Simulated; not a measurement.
# Pb2I3: a short molecular-dynamics run

A trajectory of Pb2I3, a defect cell with 5 atoms that was not relaxed first: 8 steps of 1.5 fs under a Langevin thermostat at 600 K.

Method: DFT PBE-sol, plane waves, PAW, scalar-relativistic, no spin polarisation.

### 1 The starting structure

The cell holds 5 atoms (I3Pb2): a = 8.015 Å, b = 4.672 Å, c = 8.333 Å, α = 104.25°, β = 62.54°, γ = 87.75°.

As a file:

```xyz
5
Lattice="6.8601 4.1439 -0.0423 -2.2563 4.0912 0.0421 4.4936 0.0634 7.0170" Properties=species:S:1:pos:R:3 pbc="T T T"
Pb   11.1301    4.1162    6.9466
Pb    2.1584    4.1451    0.0425
I     4.5680    2.6899    2.1359
I     4.4686    5.5252    5.0046
I     9.0534    5.4376    5.0250
```

### 2 Dynamics

The input, input.yaml:

```yaml
crystal:
  lattice:
    - [6.860109, 4.143884, -0.042316]
    - [-2.256314, 4.091248, 0.042092]
    - [4.493567, 0.063443, 7.01696]
  atoms:
    - { symbol: Pb, position: [0.972142, 0.00601, 0.995793] }
    - { symbol: Pb, position: [0.483085, 0.523776, 0.005834] }
    - { symbol: I, position: [0.50985, 0.136307, 0.306649] }
    - { symbol: I, position: [0.4698, 0.863615, 0.710866] }
    - { symbol: I, position: [0.961391, 0.344152, 0.719853] }
kpoints:
  mp_grid: { grid: [2, 3, 2] }
magnetization:
  spin_polarized: false
scf:
  occupations: { method: gaussian, width: 0.1 }
  max_iter: 100
hamiltonian:
  pseudopotentials: { kind: paw }
  xc: PBE-sol
basis:
  ecutwfc: 420
md:
  timestep: 1.5
  n_steps: 8
  ensemble: nvt_langevin
  temperature: 600.0
  initial_velocities: maxwell_boltzmann
  seed: 239307
```

Command:

```bash
$ dft run input.yaml --threads 2 --pin off --max-ram 2560MiB --backend cpu --events-out ev --progress --plain --runs-dir out
```

What it wrote:

```text
Error: YAML parse error: error: line 21 column 7: hamiltonian.xc: unknown variant `PBE-sol`, expected one of `lda`, `lda-pw`, `pw92`, `pbe`, `pbesol`, `rpbe`, `revpbe`, `blyp`, `pbe0`, `revpbe0`, `b3lyp`, `b3lyp5`, `hse06`, `wpbeh`, `hiss`, `lc_wpbe`, `cam_b3lyp`, `hf`, `r2scan`, `r2scanh`, `r2scan0`, `r2scan50`
  --> <input>:21:7
   |
19 | hamiltonian:
20 |   pseudopotentials: { kind: paw }
21 |   xc: PBE-sol
   |       ^ hamiltonian.xc: unknown variant `PBE-sol`, expected one of `lda`, `lda-pw`, `pw92`, `pbe`, `pbesol`, `rpbe`, `revpbe`, `blyp`, `pbe0`, `revpbe0`, `b3lyp`, `b3lyp5`, `hse06`, `wpbeh`, `hiss`, `lc_wpbe`, `cam_b3lyp`, `hf`, `r2scan`, `r2scanh`, `r2scan0`, `r2scan50`
22 | basis:
23 |   ecutwfc: 420
   |
```

It took 0.04 s on 2 threads of Arm Neoverse N1, shared host; peak memory 0.025 GiB.

The program refused the input and computed nothing.

### 3 Diagnosis

The program refused the input before any cycle. The line that matters: «line 21 column 7: hamiltonian.xc: unknown variant `PBE-sol`, expected one of `lda`, `lda-pw`, `pw92`, `pbe`, `pbesol`, `rpbe`, `revpbe`, `blyp`, ...»

In the input, hamiltonian.xc is PBE-sol. No functional of that name is defined in this program.

The cure: name a functional from the program's list.

### 4 Results

```
quantity    value
 outcome  refused
```

The run has to be repeated with the input mended.
